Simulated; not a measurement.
# Al48CN47 defect cell: magnetic states


Program: an electronic-structure code. Level of theory: DFT PBE, scalar-relativistic, plane waves, PAW, and further levels as typed in the inputs. These are calculated values, not measurements.

## Step 1: Starting point

The structure is monoclinic, space group Pm (No. 6). The conventional cell has a = 9.962 Å, b = 9.339 Å, c = 10.784 Å, α = 90.00°, β = 90.00°, γ = 90.00°. C (site symmetry m) has 4 Al at 1.89 to 1.90 Å as nearest neighbours. Al (site symmetry m) is surrounded by 3 N at 1.89 to 1.90 Å and 1 C at 1.89 Å. Al (site symmetry 1) is surrounded by 3 N at 1.89 to 1.90 Å and 1 C at 1.89 Å. Al (site symmetry m) is surrounded by 3 N at 1.89 Å and 1 C at 1.90 Å. N (site symmetry m) is surrounded by 4 Al at 1.89 to 1.90 Å. Around N (site symmetry 1) lie 4 Al at 1.89 to 1.90 Å. Only part of the 64 independent sites is listed.

The input asks for a charge of -1 e on the cell.

Structure file:

```
CELL_PARAMETERS angstrom
9.33900 0.00000 0.00000
0.00000 10.78375 0.00000
0.00000 0.00000 9.96200
ATOMIC_POSITIONS crystal
C 0.00000 0.00000 0.19100
Al 0.00000 0.16667 0.25000
Al 0.16667 0.91667 0.25000
Al 0.83333 0.91667 0.25000
Al 0.00000 0.00000 0.00000
N 0.00000 0.16667 0.44100
N 0.00000 0.16667 0.94100
N 0.16667 0.91667 0.44100
N 0.16667 0.91667 0.94100
N 0.83333 0.91667 0.44100
N 0.83333 0.91667 0.94100
Al 0.00000 0.00000 0.50000
N 0.33333 0.00000 0.19100
N 0.66667 0.00000 0.19100
N 0.16667 0.25000 0.19100
N 0.16667 0.75000 0.19100
N 0.83333 0.25000 0.19100
N 0.83333 0.75000 0.19100
Al 0.00000 0.66667 0.25000
Al 0.33333 0.16667 0.25000
Al 0.66667 0.16667 0.25000
Al 0.33333 0.00000 0.00000
Al 0.66667 0.00000 0.00000
Al 0.16667 0.25000 0.00000
Al 0.16667 0.75000 0.00000
Al 0.83333 0.25000 0.00000
Al 0.83333 0.75000 0.00000
N 0.00000 0.66667 0.44100
N 0.00000 0.66667 0.94100
N 0.33333 0.16667 0.44100
N 0.33333 0.16667 0.94100
N 0.66667 0.16667 0.44100
N 0.66667 0.16667 0.94100
Al 0.33333 0.00000 0.50000
Al 0.66667 0.00000 0.50000
Al 0.16667 0.25000 0.50000
Al 0.16667 0.75000 0.50000
Al 0.83333 0.25000 0.50000
Al 0.83333 0.75000 0.50000
Al 0.00000 0.16667 0.75000
Al 0.16667 0.91667 0.75000
Al 0.83333 0.91667 0.75000
Al 0.33333 0.66667 0.25000
Al 0.66667 0.66667 0.25000
Al 0.16667 0.41667 0.25000
Al 0.50000 0.91667 0.25000
Al 0.83333 0.41667 0.25000
N 0.00000 0.00000 0.69100
N 0.33333 0.66667 0.44100
N 0.33333 0.66667 0.94100
N 0.66667 0.66667 0.44100
N 0.66667 0.66667 0.94100
N 0.16667 0.41667 0.44100
N 0.16667 0.41667 0.94100
N 0.50000 0.91667 0.44100
N 0.50000 0.91667 0.94100
N 0.83333 0.41667 0.44100
N 0.83333 0.41667 0.94100
N 0.00000 0.50000 0.19100
N 0.50000 0.25000 0.19100
N 0.50000 0.75000 0.19100
Al 0.00000 0.66667 0.75000
Al 0.33333 0.16667 0.75000
Al 0.66667 0.16667 0.75000
Al 0.00000 0.50000 0.00000
Al 0.50000 0.25000 0.00000
Al 0.50000 0.75000 0.00000
N 0.33333 0.00000 0.69100
N 0.66667 0.00000 0.69100
N 0.16667 0.25000 0.69100
N 0.16667 0.75000 0.69100
N 0.83333 0.25000 0.69100
N 0.83333 0.75000 0.69100
Al 0.00000 0.50000 0.50000
Al 0.50000 0.25000 0.50000
Al 0.50000 0.75000 0.50000
N 0.33333 0.50000 0.19100
N 0.66667 0.50000 0.19100
Al 0.33333 0.66667 0.75000
Al 0.66667 0.66667 0.75000
Al 0.16667 0.41667 0.75000
Al 0.50000 0.91667 0.75000
Al 0.83333 0.41667 0.75000
Al 0.50000 0.41667 0.25000
Al 0.33333 0.50000 0.00000
Al 0.66667 0.50000 0.00000
N 0.50000 0.41667 0.44100
N 0.50000 0.41667 0.94100
Al 0.33333 0.50000 0.50000
Al 0.66667 0.50000 0.50000
N 0.00000 0.50000 0.69100
N 0.50000 0.25000 0.69100
N 0.50000 0.75000 0.69100
Al 0.50000 0.41667 0.75000
N 0.33333 0.50000 0.69100
N 0.66667 0.50000 0.69100
```

## Step 2: PBE start

input.yaml

```yaml
crystal:
  lattice:
    - [9.339, 0.0, 0.0]
    - [0.0, 10.78374833, 0.0]
    - [0.0, 0.0, 9.962]
  atoms:
    - { symbol: C, position: [0.0, 0.0, 0.191] }
    - { symbol: Al, position: [0.0, 0.16666667, 0.25] }
    - { symbol: Al, position: [0.16666667, 0.91666667, 0.25] }
    - { symbol: Al, position: [0.83333333, 0.91666667, 0.25] }
    - { symbol: Al, position: [0.0, 0.0, 0.0] }
    - { symbol: "N", position: [0.0, 0.16666667, 0.441] }
    - { symbol: "N", position: [0.0, 0.16666667, 0.941] }
    - { symbol: "N", position: [0.16666667, 0.91666667, 0.441] }
    - { symbol: "N", position: [0.16666667, 0.91666667, 0.941] }
    - { symbol: "N", position: [0.83333333, 0.91666667, 0.441] }
    - { symbol: "N", position: [0.83333333, 0.91666667, 0.941] }
    - { symbol: Al, position: [0.0, 0.0, 0.5] }
    - { symbol: "N", position: [0.33333333, 0.0, 0.191] }
    - { symbol: "N", position: [0.66666667, 0.0, 0.191] }
    - { symbol: "N", position: [0.16666667, 0.25, 0.191] }
    - { symbol: "N", position: [0.16666667, 0.75, 0.191] }
    - { symbol: "N", position: [0.83333333, 0.25, 0.191] }
    - { symbol: "N", position: [0.83333333, 0.75, 0.191] }
    - { symbol: Al, position: [0.0, 0.66666667, 0.25] }
    - { symbol: Al, position: [0.33333333, 0.16666667, 0.25] }
    - { symbol: Al, position: [0.66666667, 0.16666667, 0.25] }
    - { symbol: Al, position: [0.33333333, 0.0, 0.0] }
    - { symbol: Al, position: [0.66666667, 0.0, 0.0] }
    - { symbol: Al, position: [0.16666667, 0.25, 0.0] }
    - { symbol: Al, position: [0.16666667, 0.75, 0.0] }
    - { symbol: Al, position: [0.83333333, 0.25, 0.0] }
    - { symbol: Al, position: [0.83333333, 0.75, 0.0] }
    - { symbol: "N", position: [0.0, 0.66666667, 0.441] }
    - { symbol: "N", position: [0.0, 0.66666667, 0.941] }
    - { symbol: "N", position: [0.33333333, 0.16666667, 0.441] }
    - { symbol: "N", position: [0.33333333, 0.16666667, 0.941] }
    - { symbol: "N", position: [0.66666667, 0.16666667, 0.441] }
    - { symbol: "N", position: [0.66666667, 0.16666667, 0.941] }
    - { symbol: Al, position: [0.33333333, 0.0, 0.5] }
    - { symbol: Al, position: [0.66666667, 0.0, 0.5] }
    - { symbol: Al, position: [0.16666667, 0.25, 0.5] }
    - { symbol: Al, position: [0.16666667, 0.75, 0.5] }
    - { symbol: Al, position: [0.83333333, 0.25, 0.5] }
    - { symbol: Al, position: [0.83333333, 0.75, 0.5] }
    - { symbol: Al, position: [0.0, 0.16666667, 0.75] }
    - { symbol: Al, position: [0.16666667, 0.91666667, 0.75] }
    - { symbol: Al, position: [0.83333333, 0.91666667, 0.75] }
    - { symbol: Al, position: [0.33333333, 0.66666667, 0.25] }
    - { symbol: Al, position: [0.66666667, 0.66666667, 0.25] }
    - { symbol: Al, position: [0.16666667, 0.41666667, 0.25] }
    - { symbol: Al, position: [0.5, 0.91666667, 0.25] }
    - { symbol: Al, position: [0.83333333, 0.41666667, 0.25] }
    - { symbol: "N", position: [0.0, 0.0, 0.691] }
    - { symbol: "N", position: [0.33333333, 0.66666667, 0.441] }
    - { symbol: "N", position: [0.33333333, 0.66666667, 0.941] }
    - { symbol: "N", position: [0.66666667, 0.66666667, 0.441] }
    - { symbol: "N", position: [0.66666667, 0.66666667, 0.941] }
    - { symbol: "N", position: [0.16666667, 0.41666667, 0.441] }
    - { symbol: "N", position: [0.16666667, 0.41666667, 0.941] }
    - { symbol: "N", position: [0.5, 0.91666667, 0.441] }
    - { symbol: "N", position: [0.5, 0.91666667, 0.941] }
    - { symbol: "N", position: [0.83333333, 0.41666667, 0.441] }
    - { symbol: "N", position: [0.83333333, 0.41666667, 0.941] }
    - { symbol: "N", position: [0.0, 0.5, 0.191] }
    - { symbol: "N", position: [0.5, 0.25, 0.191] }
    - { symbol: "N", position: [0.5, 0.75, 0.191] }
    - { symbol: Al, position: [0.0, 0.66666667, 0.75] }
    - { symbol: Al, position: [0.33333333, 0.16666667, 0.75] }
    - { symbol: Al, position: [0.66666667, 0.16666667, 0.75] }
    - { symbol: Al, position: [0.0, 0.5, 0.0] }
    - { symbol: Al, position: [0.5, 0.25, 0.0] }
    - { symbol: Al, position: [0.5, 0.75, 0.0] }
    - { symbol: "N", position: [0.33333333, 0.0, 0.691] }
    - { symbol: "N", position: [0.66666667, 0.0, 0.691] }
    - { symbol: "N", position: [0.16666667, 0.25, 0.691] }
    - { symbol: "N", position: [0.16666667, 0.75, 0.691] }
    - { symbol: "N", position: [0.83333333, 0.25, 0.691] }
    - { symbol: "N", position: [0.83333333, 0.75, 0.691] }
    - { symbol: Al, position: [0.0, 0.5, 0.5] }
    - { symbol: Al, position: [0.5, 0.25, 0.5] }
    - { symbol: Al, position: [0.5, 0.75, 0.5] }
    - { symbol: "N", position: [0.33333333, 0.5, 0.191] }
    - { symbol: "N", position: [0.66666667, 0.5, 0.191] }
    - { symbol: Al, position: [0.33333333, 0.66666667, 0.75] }
    - { symbol: Al, position: [0.66666667, 0.66666667, 0.75] }
    - { symbol: Al, position: [0.16666667, 0.41666667, 0.75] }
    - { symbol: Al, position: [0.5, 0.91666667, 0.75] }
    - { symbol: Al, position: [0.83333333, 0.41666667, 0.75] }
    - { symbol: Al, position: [0.5, 0.41666667, 0.25] }
    - { symbol: Al, position: [0.33333333, 0.5, 0.0] }
    - { symbol: Al, position: [0.66666667, 0.5, 0.0] }
    - { symbol: "N", position: [0.5, 0.41666667, 0.441] }
    - { symbol: "N", position: [0.5, 0.41666667, 0.941] }
    - { symbol: Al, position: [0.33333333, 0.5, 0.5] }
    - { symbol: Al, position: [0.66666667, 0.5, 0.5] }
    - { symbol: "N", position: [0.0, 0.5, 0.691] }
    - { symbol: "N", position: [0.5, 0.25, 0.691] }
    - { symbol: "N", position: [0.5, 0.75, 0.691] }
    - { symbol: Al, position: [0.5, 0.41666667, 0.75] }
    - { symbol: "N", position: [0.33333333, 0.5, 0.691] }
    - { symbol: "N", position: [0.66666667, 0.5, 0.691] }
total_charge: -1
scf:
  occupations: { method: fixed }
output:
  forces: true
  stress: false
kpoints:
  mp_grid: { grid: [1, 1, 1] }
hamiltonian:
  xc: pbe
relax:
  f_tol: 0.03
  max_steps: 60
```

Run with:

```bash
$ dft run input.yaml --threads 8 --pin off --max-ram 18432MiB --backend cpu --events-out ev --progress --plain --runs-dir out
```

The log of the run:

```text
Warning: RAYON_NUM_THREADS=8 ignored (pool sized by the plan → 8); use --threads N
Engine: dft, x86_64-unknown-linux-gnu
Pseudopotentials: kind: paw
Pseudopotential: C, paw, valence charge 4, recommended cutoff 420 eV (normal), C.paw
Pseudopotential: Al, paw, valence charge 3, recommended cutoff 420 eV (normal), Al.paw
Pseudopotential: N, paw, valence charge 5, recommended cutoff 420 eV (normal), N.paw
Functional definition: PBE
  parameter kappa = 0.804
  parameter beta = 0.06672455060314922
  exchange = pbe_x(kappa = kappa, mu = beta*pi^2/3)
  correlation = pbe_c(beta = beta)
Crystal: 96 atoms, lattice volume = 1003.267 Å³
Basis set: ecut = 420 eV, 19599 PW (Γ), exchange–correlation on 128×150×144 points (8 copies of the dense FFT grid, shifted against one another)
Bands: 288, of which v1, the nominal top of the filled ones, is band 192 counted from 1 (191 counted from 0)
Symmetry: 2 space group operations
Space group: Pm (ITA 6), of the structure as read, at distance tolerance 1.0e-4 Å
k-points: 1
Non-local potential: C, projectors of the file, l = 0: 2, l = 1: 2, l = 2: 1
Non-local potential: Al, projectors of the file, l = 0: 2, l = 1: 2, l = 2: 1
Non-local potential: N, projectors of the file, l = 0: 2, l = 1: 2, l = 2: 1
PAW form: soft (Blöchl's): semilocal exchange-correlation on the pseudo side does not see the compensation charge
PAW one-centre angular grid: C, 110 points (default); XC on 64 Gauss nodes
PAW one-centre angular grid: Al, 110 points (default); XC on 64 Gauss nodes
PAW one-centre angular grid: N, 110 points (default); XC on 64 Gauss nodes
Initial density: superposition of atomic densities (neutral atoms scaled as one to the charged cell's electrons: chi_scale 0, normalization atom), corrected by the library's trained network
Initial wavefunctions: pseudopotential atomic-orbital guess
Functional: x = pbe(κ = 0.804, μ = 0.2195149727645171), c = pbe(β = 0.06672455060314922)
SCF iter   1: F=—  HF=-44216.337502 eV  |F-HF|=—  |Δ(HF+E_count)|=         —  Δρ=3.34e-3  dr2=2.47e-1  ethr=1.77e-3  ⟨swp⟩=5.0  Hψ=982  notcnv=0  defer=91
preconditioner: auto → Resta (q_TF=auto, 2.325 Å⁻¹)  ε∞=4.0  [insulator: Δε(μ)=3.348 eV  Ē_g=13.174 eV  n_scr=218 (ndim 8)  ℏωp=23.0 eV  f_vac=0.000  ε∞_Penn≈4.0]
SCF iter   2: F=—  HF=-44216.281379 eV  |F-HF|=—  |Δ(HF+E_count)|=   5.61e-2  Δρ=1.26e-3  dr2=3.24e-2  ethr=6.44e-5  ⟨swp⟩=2.0  Hψ=444  notcnv=0  defer=93
SCF iter   3: F=—  HF=-44216.276010 eV  |F-HF|=—  |Δ(HF+E_count)|=   5.37e-3  Δρ=5.77e-4  dr2=5.72e-3  ethr=8.43e-6  ⟨swp⟩=3.0  Hψ=345  notcnv=0  defer=54
automatic band count: iteration 3 solves 248 bands in place of 288: the levels show a gap, and the empty bands left out lie too high to hold charge; the band table lists the bands solved (type scf.n_extra_bands for more)
SCF iter   4: F=—  HF=-44216.269586 eV  |F-HF|=—  |Δ(HF+E_count)|=   6.42e-3  Δρ=1.43e-4  dr2=2.07e-4  ethr=1.49e-6  ⟨swp⟩=2.0  Hψ=395  notcnv=0  defer=54
SCF iter   5: F=—  HF=-44216.269595 eV  |F-HF|=—  |Δ(HF+E_count)|=   9.24e-6  Δρ=5.85e-5  dr2=3.32e-5  ethr=5.38e-8  ⟨swp⟩=2.0  Hψ=362  notcnv=0  defer=54
SCF iter   6: F=-44216.269589 eV  HF=-44216.269589 eV  |F-HF|=1.05e-7  |Δ(HF+E_count)|=   6.09e-6  Δρ=1.51e-5  dr2=1.94e-6  ethr=5.86e-9  ⟨swp⟩=4.0  Hψ=721  notcnv=0
SCF 1 converged in 6 iterations: F = -44216.269589 eV  dr2 = 1.94e-6
relax step   1: F+E_penalty+E_count = -44216.26958855 eV  Δ(F+E_penalty+E_count) = +0.000e0 eV  max|allowed force component| = 9.143e-1 eV/Å  Δτ_max = 0.0000 Å  (6 SCF iters, dr2 threshold 2.25e-5 eV, accepted)
[... 11 lines left out ...]
relax step   2: F+E_penalty+E_count = -44216.50380059 eV  Δ(F+E_penalty+E_count) = -2.342e-1 eV  max|allowed force component| = 3.526e-1 eV/Å  Δτ_max = 0.0592 Å  (5 SCF iters, dr2 threshold 5.22e-5 eV, accepted)
[... 28 lines left out ...]
relax step   5: F+E_penalty+E_count = -44216.53980538 eV  Δ(F+E_penalty+E_count) = +5.317e-3 eV  max|allowed force component| = 6.716e-2 eV/Å  Δτ_max = 0.0050 Å  (6 SCF iters, rejected (line search))
[... 166 lines left out ...]
    - { symbol: Al, position: [0.8338252714206723, 0.9168267257843492, 0.7472420861237076] }
    - { symbol: Al, position: [0.3341242432108173, 0.6659531537929935, 0.25018928144689256] }
    - { symbol: Al, position: [0.6658757567891826, 0.6659531537929935, 0.25018928144689256] }
    - { symbol: Al, position: [0.1669665944448633, 0.4177990153103107, 0.25001684781120637] }
    - { symbol: Al, position: [0.5, 0.916386909230113, 0.2499895645317455] }
    - { symbol: Al, position: [0.8330334055551367, 0.4177990153103107, 0.25001684781120637] }
    - { symbol: N, position: [4.353526230667782e-21, -0.0002876903307790629, 0.6867536813506312] }
    - { symbol: N, position: [0.33411421733876834, 0.6662783591015718, 0.4415939936005394] }
    - { symbol: N, position: [0.3335692185295528, 0.6667340530638056, 0.9412391097888039] }
    - { symbol: N, position: [0.6658857826612317, 0.6662783591015718, 0.4415939936005394] }
    - { symbol: N, position: [0.6664307814704473, 0.6667340530638056, 0.9412391097888039] }
    - { symbol: N, position: [0.16705453496139364, 0.4180483803996966, 0.44147738234809925] }
    - { symbol: N, position: [0.16666895177206353, 0.41741725679789027, 0.9412940233938945] }
    - { symbol: N, position: [0.5, 0.9166464044250796, 0.44146509286956265] }
    - { symbol: N, position: [0.5, 0.9168710182570352, 0.9410803084952756] }
    - { symbol: N, position: [0.8329454650386063, 0.4180483803996966, 0.44147738234809925] }
    - { symbol: N, position: [0.8333310482279364, 0.41741725679789027, 0.9412940233938945] }
    - { symbol: N, position: [4.353526230667782e-21, 0.500698880740753, 0.19155894159411566] }
    - { symbol: N, position: [0.5, 0.24900048639637964, 0.1916332717016522] }
    - { symbol: N, position: [0.5, 0.7492144191541485, 0.1913488772720264] }
    - { symbol: Al, position: [4.353526230667782e-21, 0.6666290889331339, 0.7505201471830865] }
    - { symbol: Al, position: [0.33327614583046566, 0.16651911923514173, 0.7505457741505649] }
    - { symbol: Al, position: [0.6667238541695344, 0.16651911923514173, 0.7505457741505649] }
    - { symbol: Al, position: [4.353526230667782e-21, 0.5005709125917186, 0.0005190879662940847] }
    - { symbol: Al, position: [0.5, 0.24941030262666522, 0.0008401839982200689] }
    - { symbol: Al, position: [0.5, 0.750229028816439, 0.0002301041718274898] }
    - { symbol: N, position: [0.33414888267475673, 0.00024286163665431749, 0.6909891603534518] }
    - { symbol: N, position: [0.6658511173252433, 0.00024286163665431749, 0.6909891603534518] }
    - { symbol: N, position: [0.167757772832701, 0.25029584273738975, 0.6909053354335319] }
    - { symbol: N, position: [0.16671122940909433, 0.7485241463751416, 0.6909350398217317] }
    - { symbol: N, position: [0.832242227167299, 0.25029584273738975, 0.6909053354335319] }
    - { symbol: N, position: [0.8332887705909056, 0.7485241463751416, 0.6909350398217317] }
    - { symbol: Al, position: [4.353526230667782e-21, 0.5005523281505067, 0.4998710714722057] }
    - { symbol: Al, position: [0.5, 0.2493328162234745, 0.49965041953147366] }
    - { symbol: Al, position: [0.5, 0.7502432054789301, 0.500272229982697] }
    - { symbol: N, position: [0.33448423547471134, 0.4994531960438472, 0.19139733570831183] }
    - { symbol: N, position: [0.6655157645252887, 0.4994531960438472, 0.19139733570831183] }
    - { symbol: Al, position: [0.3333082675605526, 0.6666952943686536, 0.7504762089925066] }
    - { symbol: Al, position: [0.6666917324394476, 0.6666952943686536, 0.7504762089925066] }
    - { symbol: Al, position: [0.16668499661791195, 0.41652836580525754, 0.7504176865902416] }
    - { symbol: Al, position: [0.5, 0.9169379528091806, 0.7504974374521822] }
    - { symbol: Al, position: [0.8333150033820881, 0.41652836580525754, 0.7504176865902416] }
    - { symbol: Al, position: [0.5, 0.41544614871354296, 0.2501467566741895] }
    - { symbol: Al, position: [0.3333691610826159, 0.5000309261623187, 0.00042528166072407366] }
    - { symbol: Al, position: [0.6666308389173842, 0.5000309261623187, 0.00042528166072407366] }
    - { symbol: N, position: [0.5, 0.41644724878237865, 0.4415921096938841] }
    - { symbol: N, position: [0.5, 0.4165739338726594, 0.9414462640843186] }
    - { symbol: Al, position: [0.3337323282952371, 0.4999799385676122, 0.5004439268537998] }
    - { symbol: Al, position: [0.666267671704763, 0.4999799385676122, 0.5004439268537998] }
    - { symbol: N, position: [4.353526230667782e-21, 0.4995750017874059, 0.6912724585737745] }
    - { symbol: N, position: [0.5, 0.24962419881841225, 0.6912202696854967] }
    - { symbol: N, position: [0.5, 0.7497588195613195, 0.6914381413066603] }
    - { symbol: Al, position: [0.5, 0.4162472033493148, 0.7504339695771293] }
    - { symbol: N, position: [0.33364331926995144, 0.499615466069172, 0.6916051151718108] }
    - { symbol: N, position: [0.6663566807300487, 0.499615466069172, 0.6916051151718108] }
```

Run time: 17 s. Hardware: 8 threads of AMD EPYC 7R43 (Zen 3), shared host; peak memory 1.1 GiB.

The steps of the relaxation:

```csv
step,E - E(step 1) (eV/cell),largest force component (eV/Å)
1,0.0000,0.9143
2,-0.2342,0.3526
3,-0.2738,0.0967
4,-0.2755,0.0461
5,-0.2702,0.0672
6,-0.2758,0.0203
```

Step 1 is the start. Step 5 was tried and not accepted.

(Part 1 of 4 ends here.)
